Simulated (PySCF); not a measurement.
**C₂H₈BO₂P: a tour of settings**

Aim: see how C₂H₈BO₂P (`CCOB(O)P`) answers to the choice of functional, basis, grid and SCF options.

Programs: PySCF 2.14.0, with density-fitted response routines of our own. Each step states its level of theory. These are calculated values for one molecule in the gas phase, unless marked as measured. Atoms are numbered from 0 throughout.

### 1 Starting geometry

14 atoms, charge 0, multiplicity 1; geometry from: GFN2-xTB.

Bonds of the start (Å): C0–C1 1.52, C1–O2 1.41, O2–B3 1.35, B3–O4 1.35, B3–P5 1.94, C0–H6 1.09, C0–H7 1.09, C0–H8 1.09, C1–H9 1.10, C1–H10 1.09, O4–H11 0.96, P5–H12 1.38, P5–H13 1.38.

### 2 Shielding tensors: PBE0/pcSseg-1

The job: settings as JSON, then the geometry in Å.

```
{"job": {"kind": "nmr", "xc": "PBE0", "basis": "pcSseg-1"}, "charge": 0, "multiplicity": 1}
C      1.808390     0.840676    -0.022963
C      1.017098    -0.208527     0.747035
O      0.224228    -0.989387    -0.123077
B     -1.009406    -0.642300    -0.541382
O     -1.627078    -1.416514    -1.453767
P     -1.988888     0.933355     0.010640
H      1.120832     1.524685    -0.517445
H      2.439051     1.401753     0.660784
H      2.432219     0.364014    -0.775262
H      0.378816     0.285895     1.492486
H      1.689632    -0.905134     1.257861
H     -1.125729    -2.172342    -1.765862
H     -3.219902     0.431986    -0.354102
H     -2.139942     0.551369     1.333019
```

With the program's defaults for keys left out, this is: GIAO PBE0/pcSseg-1 NMR shielding, non-relativistic, gas phase.

The run is started by

```sh
$ OMP_NUM_THREADS=1 python probes_run.py task.json out
```

One launch serves the whole session: the jobs run in the order shown.

Output:

```text
coarse grid: 12016 points
cycle   1  E = -597.1363097757  dE =  6.743e-01  |g| = 8.087e-01  |ddm| = 3.127e+00
cycle   2  E = -597.0226159156  dE =  1.137e-01  |g| = 1.143e+00  |ddm| = 1.369e+00
cycle   3  E = -597.2547829196  dE = -2.322e-01  |g| = 7.637e-02  |ddm| = 8.704e-01
cycle   4  E = -597.2559038111  dE = -1.121e-03  |g| = 3.094e-02  |ddm| = 8.683e-02
cycle   5  E = -597.2561132563  dE = -2.094e-04  |g| = 7.885e-03  |ddm| = 2.768e-02
cycle   6  E = -597.2561229437  dE = -9.687e-06  |g| = 3.731e-03  |ddm| = 7.281e-03
cycle   7  E = -597.2561252442  dE = -2.300e-06  |g| = 7.079e-04  |ddm| = 2.873e-03
final grid: 110944 points
cycle   8  E = -597.3106735767  dE = -3.381e-05  |g| = 1.022e-02  |ddm| = 2.435e-02
cycle   9  E = -597.3106587483  dE =  1.483e-05  |g| = 1.378e-02  |ddm| = 1.409e-02
cycle  10  E = -597.3106940272  dE = -3.528e-05  |g| = 1.100e-03  |ddm| = 8.185e-03
cycle  11  E = -597.3106942886  dE = -2.614e-07  |g| = 1.892e-04  |ddm| = 1.153e-03
cycle  12  E = -597.3106942939  dE = -5.261e-09  |g| = 1.084e-04  |ddm| = 2.129e-04
cycle  13  E = -597.3106942960  dE = -2.082e-09  |g| = 2.483e-05  |ddm| = 8.373e-05
cycle  14  E = -597.3106942961  dE = -1.137e-10  |g| = 5.568e-06  |ddm| = 2.012e-05
converged SCF energy = -597.3106942961

GIAO shielding tensors (ppm)
atom      isotropic    diamagn.    paramagn.     s11        s22        s33       span
  0 C      166.511     249.226     -82.715    147.456    166.796    185.280     37.824
  1 C      120.700     245.021    -124.320     91.220    105.414    165.468     74.247
  2 O      174.549     397.942    -223.394      8.573    218.634    296.438    287.866
  3 B       68.256     198.428    -130.172     50.909     66.341     87.516     36.607
  4 O      199.354     385.630    -186.276     99.245    243.286    255.532    156.287
  5 P      603.044     968.326    -365.282    540.396    624.065    644.670    104.274
  6 H       30.077      30.951      -0.873     25.258     30.904     34.070      8.811
  7 H       30.802      28.812       1.990     27.067     27.416     37.923     10.856
  8 H       30.322      29.772       0.550     26.824     28.164     35.978      9.154
  9 H       27.821      32.114      -4.292     23.899     28.909     30.656      6.756
 10 H       27.576      29.643      -2.067     22.761     27.135     32.831     10.070
 11 H       27.336      32.018      -4.683     21.336     22.713     37.958     16.622
 12 H       30.366      30.194       0.172     24.873     27.555     38.670     13.797
 13 H       30.306      30.868      -0.562     25.090     28.522     37.307     12.217
```

Run time: 33 s. Hardware: 1 thread of Intel Xeon Platinum 8259CL at 2.50GHz, shared host; peak memory 0.71 GiB.

The references, computed at this level on geometries of the same kind, shield at (ppm): 1H TMS 31.72, 13C TMS 186.9, 17O H2O 336.1, 31P H3PO4 318.4, 11B BF3·OEt2 100.1. Their shielding less the atom's gives the shift. The references are single molecules in the gas phase, so shifts against H2O, NH3, PH3, H3PO4 or CFCl3 are not on the usual liquid scales and can be off by tens of ppm. Atoms listed in one row are averaged.

```tsv
atoms	environment	σ (ppm)	δ (ppm)	δ scaled to CDCl3
C1	sp3 CH2 bonded to O	120.7	66.2	62.7
C0	methyl carbon	166.5	20.4	18.0
H11	hydrogen on an oxygen bonded to B	27.34	4.38	–
H9, H10	hydrogen on an sp3 CH2 bonded to O	27.70	4.02	3.89
H12, H13	hydrogen on a phosphorus bonded to B	30.34	1.38	–
H6, H7, H8	hydrogen on a methyl carbon	30.40	1.32	1.35
O2	oxygen bonded to C, B	174.5	161.5	–
O4	oxygen bonded to B, H	199.4	136.7	–
B3	boron bonded to 2 O, P	68.3	31.8	–
P5	phosphorus bonded to B, 2 H	603.0	-284.7	–
```

The scaled column applies a straight-line fit of computed shieldings to shifts measured in CDCl3 (root-mean-square error 0.16 ppm for H, 1.9 ppm for C).

The run also stored atomic charges by several schemes (e):

```tsv
atoms	Mulliken	IAO	Hirshfeld	ESP fit
C0	-0.30	-0.43	-0.12	-0.11
C1	0.02	-0.04	0.02	0.22
O2	-0.49	-0.40	-0.18	-0.54
B3	0.41	0.33	0.19	0.68
O4	-0.39	-0.54	-0.26	-0.68
P5	-0.20	-0.01	-0.02	-0.39
```

Mayer bond orders: C0–C1 1.06, C1–O2 0.86, O2–B3 1.18, B3–O4 1.26, B3–P5 1.00.

The fields below are evaluated on a grid from the run's orbitals.

Frontier orbitals at PBE0/pcSseg-1, with the share of their density that lies nearest to each atom:

```tsv
orbital	energy (eV)	lies on
HOMO	-7.21	P5 65 %; B3 10 %; H12, H13 about 8 % each
LUMO	0.73	B3 32 %; H13 22 %; P5 20 %
```

ELF in a plane through or near 5 of the atoms.

Values, 10 rows by 14 columns:
```
0.00 0.00 0.00 0.00 0.00 0.00 0.00 0.00 0.00 0.00 0.00 0.00 0.00 0.00
0.00 0.00 0.00 0.00 0.00 0.00 0.00 0.00 0.02 0.02 0.00 0.00 0.00 0.00
0.00 0.00 0.00 0.00 0.00 0.00 0.00 0.33 0.67 0.55 0.12 0.02 0.00 0.00
0.00 0.00 0.01 0.64 0.18 0.02 0.01 0.61 0.58 0.18 0.82 0.94 0.25 0.00
0.00 0.00 0.59 1.00 0.90 0.56 0.08 0.19 0.58 0.17 0.98 1.00 0.58 0.00
0.00 0.00 0.05 0.39 0.41 0.51 0.08 0.28 0.38 0.41 0.04 0.01 0.00 0.00
0.00 0.00 0.01 0.86 0.99 0.34 0.15 0.46 0.42 0.81 0.91 0.48 0.00 0.00
0.00 0.00 0.00 0.02 0.28 0.01 0.03 0.03 0.19 0.80 0.39 0.07 0.00 0.00
0.00 0.00 0.00 0.00 0.00 0.00 0.00 0.00 0.01 0.28 0.02 0.00 0.00 0.00
0.00 0.00 0.00 0.00 0.00 0.00 0.00 0.00 0.00 0.00 0.00 0.00 0.00 0.00
```
The map spans 11.3 Å across and 9.8 Å up, centred on the molecule. Atoms in the plane (x, y in Å): C0 (-1.9, 0.1), P5 (1.7, 1.3), H7 (-2.8, 0.7), H8 (-2.2, -0.9), H12 (3.0, 1.1).

On the surface of density 0.002 e/bohr³ the electrostatic potential runs from -1.25 V near O4 to 2.02 V near H11.

### 3 TDDFT and polarisability: PBE0/def2-SVPD

Settings changed since step 2:

```diff
@@ -1,2 +1,2 @@
-{"job": {"kind": "nmr", "xc": "PBE0", "basis": "pcSseg-1"}, "charge": 0, "multiplicity": 1}
+{"job": {"kind": "uv", "xc": "PBE0", "basis": "def2-SVPD", "nstates": 6, "ntriplets": 2}, "charge": 0, "multiplicity": 1}
 C      1.808390     0.840676    -0.022963
```

Method: TDDFT PBE0/def2-SVPD, vertical, gas phase, core orbitals frozen in the response.

Output:

```text
coarse grid: 12016 points
cycle   1  E = -596.8788704860  dE =  6.284e-01  |g| = 7.684e-01  |ddm| = 4.844e+00
cycle   2  E = -596.7532756883  dE =  1.256e-01  |g| = 1.125e+00  |ddm| = 1.914e+00
cycle   3  E = -596.9931121761  dE = -2.398e-01  |g| = 7.423e-02  |ddm| = 1.064e+00
cycle   4  E = -596.9942158102  dE = -1.104e-03  |g| = 2.972e-02  |ddm| = 1.371e-01
cycle   5  E = -596.9944274496  dE = -2.116e-04  |g| = 7.602e-03  |ddm| = 4.798e-02
cycle   6  E = -596.9944379775  dE = -1.053e-05  |g| = 3.035e-03  |ddm| = 1.045e-02
cycle   7  E = -596.9944396176  dE = -1.640e-06  |g| = 6.771e-04  |ddm| = 3.185e-03
final grid: 110944 points
cycle   8  E = -597.0786355211  dE = -3.611e-05  |g| = 9.377e-03  |ddm| = 1.087e-01
cycle   9  E = -597.0786224981  dE =  1.302e-05  |g| = 1.261e-02  |ddm| = 2.254e-02
cycle  10  E = -597.0786541332  dE = -3.164e-05  |g| = 1.049e-03  |ddm| = 1.228e-02
cycle  11  E = -597.0786543927  dE = -2.595e-07  |g| = 1.965e-04  |ddm| = 1.636e-03
cycle  12  E = -597.0786543998  dE = -7.096e-09  |g| = 9.151e-05  |ddm| = 3.213e-04
cycle  13  E = -597.0786544014  dE = -1.610e-09  |g| = 3.103e-05  |ddm| = 1.224e-04
cycle  14  E = -597.0786544016  dE = -1.907e-10  |g| = 5.263e-06  |ddm| = 4.023e-05
converged SCF energy = -597.0786544016

Static polarisability (au): isotropic 73.186, principal 62.287 75.433 81.838

Singlet excitations
state   eV       nm        f      main configurations
  1   6.2849    197.3   0.01298   H->L 0.69, H->L+1 0.28
  2   6.5646    188.9   0.07637   H->L+1 0.62, H->L 0.27
  3   7.1263    174.0   0.12224   H->L+2 0.80
  4   7.3471    168.8   0.03910   H->L+3 0.84
  5   7.7288    160.4   0.00931   H->L+4 0.80
  6   7.7826    159.3   0.00475   H-1->L 0.91

Triplet excitations (Tamm-Dancoff, eV): 5.5214 5.8531
```

Run time: 39 s. Hardware: 1 thread of Intel Xeon Platinum 8259CL at 2.50GHz, shared host; peak memory 0.79 GiB.

Frontier orbitals and where they lie:

```tsv
orbital	eV	atoms
HOMO−3	-9.96	C1 16 %, P5 15 %, O4 15 %
HOMO−2	-8.90	O2 30 %, P5 22 %, B3 11 %
HOMO−1	-8.76	O2 44 %, O4 18 %, C1 12 %
HOMO	-7.24	P5 64 %, B3 12 %, H13 7 %
LUMO	0.19	B3 42 %, O4 13 %, P5 10 %
LUMO+1	0.55	P5 26 %, B3 22 %, O4 12 %
LUMO+2	0.85	P5 19 %, O4 14 %, C0 10 %
```

With each of the 6 states as a Gaussian band of 0.4 eV half-width at 1/e, the curve within the window shown has maxima at 173 nm (ε 6,600) L/(mol cm). Beyond the last state computed it falls off for lack of states. The curve at chosen wavelengths:

```csv
nm,ε (L/mol/cm)
153,352
156,745
158,1148
161,2058
163,2897
166,4392
168,5357
171,6367
173,6604
176,6348
179,5701
181,5260
184,4735
186,4464
189,4062
191,3738
194,3139
197,2454
199,1999
202,1387
204,1047
207,653
209,463
212,264
214,177
217,93
```

Leading natural transition orbitals of singlet state 3: the hole lies on P5 61 %; B3 11 %; H12, H13 about 8 % each; the particle on H11 20 %; B3 19 %; P5 15 %.

Leading natural transition orbitals of singlet state 1: the hole lies on P5 62 %; B3 11 %; H12, H13 about 8 % each; the particle on H13 21 %; B3 18 %; P5 17 %.

Further results of this job:

```tsv
property	computed
dipole moment (D)	2.00
polarisability (Å³)	10.85
HOMO–LUMO gap (eV)	7.43
−ε(HOMO) (eV)	7.24
```

[end of part 1 of 2]
